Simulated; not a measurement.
# RbSr: one candidate of a structure search, part 2 of 2

Aim: relax a trial structure of RbSr and see where it ends.

DFT PBE, scalar-relativistic, plane waves, PAW. Earlier steps stand in the parts before.

### Step 4. Full relaxation

The end of the coarse run is made exact in the group found at a tolerance of 0.06 Å and reduced to its primitive cell.

input.yaml reads:

```yaml
crystal:
  lattice:
    - [0.0, 4.317489283, 4.317489283]
    - [4.317489283, 0.0, 4.317489283]
    - [4.317489283, 4.317489283, 0.0]
  atoms:
    - { symbol: Rb, position: [0.0, 0.0, 0.0] }
    - { symbol: Sr, position: [0.5, 0.5, 0.5] }
basis:
  ecutwfc: 420
kpoints:
  mp_grid: { grid: [12, 12, 12] }
hamiltonian:
  xc: pbe
scf:
  occupations: { method: gaussian, width: 0.1 }
output:
  forces: true
  stress: true
  eigenvalues: true
relax:
  adjacent_minimum: "off"
  f_tol: 0.01
  max_steps: 80
  cell: { stress_tol: 0.05 }
```

Run with:

```
$ dft run input.yaml --threads 1 --pin off --max-ram 2560MiB --backend cpu --events-out ev --progress --plain --runs-dir out
```

Output, cut to the lines that bear on the results:

```text
Warning: RAYON_NUM_THREADS=1 ignored (pool sized by the plan → 1); use --threads N
[...]
Pseudopotentials: kind: paw
Pseudopotential: Rb, paw, valence charge 9, recommended cutoff 420 eV (normal), Rb.paw
Pseudopotential: Sr, paw, valence charge 10, recommended cutoff 420 eV (normal), Sr.paw
Functional definition: PBE
[...]
Crystal: 2 atoms, lattice volume = 160.962 Å³
Basis set: ecut = 420 eV, 3143 PW (Γ), exchange–correlation on 90×90×90 points (8 copies of the dense FFT grid, shifted against one another)
Bands: 14, of which v1, the nominal top of the filled ones, is band 10 counted from 1 (9 counted from 0)
Symmetry: 48 space group operations
Space group: Fm-3m (ITA 225), of the structure as read, at distance tolerance 5.4e-5 Å
k-points: 72 of 1728
[...]
SCF iter   1: F=—  HF=-6810.686702 eV  |F-HF|=—  |Δ(HF+E_count)|=         —  Δρ=1.10e-3  dr2=3.29e-3  ethr=1.77e-3  ⟨swp⟩=8.9  Hψ=7510  notcnv=0
[...]
  atom   1  Rb    -0.00000000     0.00000000     0.00000000
  atom   2  Sr     0.00000000    -0.00000000    -0.00000000
[...]
--- Stress (GPa, compression-positive) ---
       -0.012326      -0.000000      -0.000000
       -0.000000      -0.012326       0.000000
       -0.000000       0.000000      -0.012326
  P = ⅓ Tr σ = -0.0123 GPa (-0.123 kbar)
--- Band table (eV; the first three rows and the last of 72) ---
  k-point 0: bands = ["-35.2182", "-25.8965", "-17.1547", "-17.1547", "-17.1547", "-10.0016", "-10.0016", "-10.0016", "-0.0169", "3.5616", "3.5616", "3.5616", "3.8027", "3.8027"]
[...]
--- Relaxed structure (1 steps of the walk, 1 accepted, 1 SCFs on fresh bases) ---
  F+E_penalty+E_count = -6810.69266908 eV   max|allowed force component| = 9.512e-29 eV/Å   (the final SCF, on the basis selected at the relaxed cell)
  cell:  # Å, volume = 160.9622 Å³
    - [0.0, 4.317489283, 4.317489283]
    - [4.317489283, 0.0, 4.317489283]
    - [4.317489283, 4.317489283, 0.0]
  atoms:
    - { symbol: Rb, position: [0.0, 0.0, 0.0] }
    - { symbol: Sr, position: [0.49999999999999994, 0.49999999999999994, 0.49999999999999994] }
```

Wall time 19 s (1 thread of Arm Neoverse V1, shared host); peak memory 0.48 GiB.

The steps of the relaxation:

| step | energy from step 1 (eV/cell) | largest force component (eV/Å) | pressure (GPa) | volume (Å³) |
| --- | --- | --- | --- | --- |
| 1 | 0.0000 | 0.0000 | -0.01 | 160.96 |
| 2 | 0.0000 | 0.0000 | -0.01 | 160.96 |

Step 1 is the start. Step 2 repeats the geometry before it on a plane-wave basis chosen anew for that cell, so its energy need not be comparable with the rows above.

Lengths and angles in the start's conventional setting:

|  | before | after | change |
| --- | --- | --- | --- |
| a (Å) | 8.635 | 8.635 | 0.0 % |
| b (Å) | 8.635 | 8.635 | 0.0 % |
| c (Å) | 8.635 | 8.635 | 0.0 % |
| volume (Å³/atom) | 80.48 | 80.48 | 0.0 % |
| shortest distance (Å) | 4.317 | 4.317 | 0.0 % |
| space group (0.01 Å) | Fm-3m | Fm-3m | same |

Forces and stress were held to the start's 48 operations: a distortion of lower symmetry was not tested.

### Step 5. Changed: ecutwfc 40.4 Ry

Changes to input.yaml since step 4:

```diff
@@ -9,3 +9,3 @@
 basis:
-  ecutwfc: 420
+  ecutwfc: "40.4 Ry"
 kpoints:
@@ -18,8 +18,3 @@
   forces: true
+  eigenvalues: true
   stress: true
-  eigenvalues: true
-relax:
-  adjacent_minimum: "off"
-  f_tol: 0.01
-  max_steps: 80
-  cell: { stress_tol: 0.05 }
```

Run with:

```
$ dft run input.yaml --threads 1 --pin off --max-ram 2560MiB --backend cpu --events-out ev --progress --plain --runs-dir out
```

Output, cut to the lines that bear on the results:

```text
Warning: RAYON_NUM_THREADS=1 ignored (pool sized by the plan → 1); use --threads N
[...]
[... 4 set-up lines as earlier in the session ...]
[...]
Crystal: 2 atoms, lattice volume = 160.962 Å³
Basis set: ecut = 549.6700021689576 eV, 4693 PW (Γ), exchange–correlation on 96×96×96 points (8 copies of the dense FFT grid, shifted against one another)
Bands: 14, of which v1, the nominal top of the filled ones, is band 10 counted from 1 (9 counted from 0)
[... 2 set-up lines as earlier in the session ...]
k-points: 72 of 1728
[...]
SCF iter   1: F=—  HF=-6810.686722 eV  |F-HF|=—  |Δ(HF+E_count)|=         —  Δρ=1.12e-3  dr2=3.31e-3  ethr=1.77e-3  ⟨swp⟩=8.8  Hψ=7604  notcnv=0
[...]
SCF iter   7: F=-6810.692771 eV  HF=-6810.692771 eV  |F-HF|=2.74e-9  |Δ(HF+E_count)|=   1.15e-7  Δρ=2.60e-6  dr2=1.69e-8  ethr=5.26e-10  ⟨swp⟩=8.0  Hψ=5611  notcnv=0
[...]
SCF converged after 7 iterations
Free energy (F): -6810.692771 eV
[...]
E sigma→0 (E₀):  -6810.685113 eV
Entropy (-TS):   -0.015315 eV (-7.658 meV/atom)
Fermi energy:    2.657884 eV
[...]
--- Forces (eV/Å), atoms counted from 1 ---
  atom   1  Rb    -0.00000000     0.00000000    -0.00000000
  atom   2  Sr     0.00000000     0.00000000    -0.00000000
[...]
--- Stress (GPa, compression-positive) ---
       -0.012492      -0.000000       0.000000
       -0.000000      -0.012492       0.000000
        0.000000       0.000000      -0.012492
  P = ⅓ Tr σ = -0.0125 GPa (-0.125 kbar)
--- Band table (eV; the first three rows and the last of 72) ---
  k-point 0: bands = ["-35.2182", "-25.8962", "-17.1548", "-17.1548", "-17.1548", "-10.0013", "-10.0013", "-10.0013", "-0.0169", "3.5616", "3.5616", "3.5616", "3.8027", "3.8027"]
[...]
```

Run time: 10 s. Hardware: 1 thread of Arm Neoverse V1, shared host; peak memory 0.54 GiB.

```csv
run,ending,energy change,pressure (GPa),gap (eV),force (eV/Å),cycles,time
step 4,converged,0,0.0,0.00,0.00,-,19 s
variant,converged,-0.1 meV/atom,0.0,0.00,0.00,7,10 s
```

Changing the cutoff hardly moves the energy: -0.1 meV/atom.

### Step 6. Outcome

What follows sums up all 2 parts. Changes of volume or cell count from the first structure of part 1.

| quantity | value |
| --- | --- |
| symmetry at the end (tolerance 0.05 Å) | space group Fm-3m (No. 225) |
| conventional cell | a = 8.635 Å, b = 8.635 Å, c = 8.635 Å, α = 90.00°, β = 90.00°, γ = 90.00° |
| volume | 80.48 Å³/atom |
| energy over the elements | +0.44 eV/atom |
| gap on the mesh | none (metal) |

**Reading.** The space group Fm-3m (No. 225) is kept, and the volume per atom grows by 149.9 % from the first guess. The formation energy is positive, so the separate elements lie lower. No finished test with a distortion of lower symmetry is shown, so the end may be a saddle point.
